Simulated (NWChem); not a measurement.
C3H3Br; SMILES BrC=C=C

```xyz
7

C      0.4513     2.8510     0.0000
C     -0.1749     1.7032     0.0000
C     -0.8080     0.5619     0.0000
Br     0.0832    -1.1055     0.0000
H      0.7228     3.3497    -0.9371
H      0.7228     3.3497     0.9371
H     -1.8977     0.4787     0.0000
```
Atoms are numbered in this order, from 1.

Results from NWChem. The geometry was optimised at PBE0/def2-SVP. GIAO values for the isolated, static molecule; σ is the absolute isotropic shielding, δ = σ(reference) − σ with the isolated reference molecule computed at the same levels (13C: tetramethylsilane, 1H: tetramethylsilane). Spin-orbit effects, on the heavy nuclei and on their neighbours, are missing.

**Question.** Estimate the computed values for PBE0/pcSseg-1. Quantities: δ C1 (ppm); δ C2 (ppm); δ C3 (ppm); σ Br4 (ppm); δ H5 (ppm); δ H7 (ppm).

**Answer.** 
```yaml
"δ C1 (ppm)": 88.2
"δ C2 (ppm)": 224.1
"δ C3 (ppm)": 94.6
"σ Br4 (ppm)": 2153.5
"δ H5 (ppm)": 5.45
"δ H7 (ppm)": 6.03
```
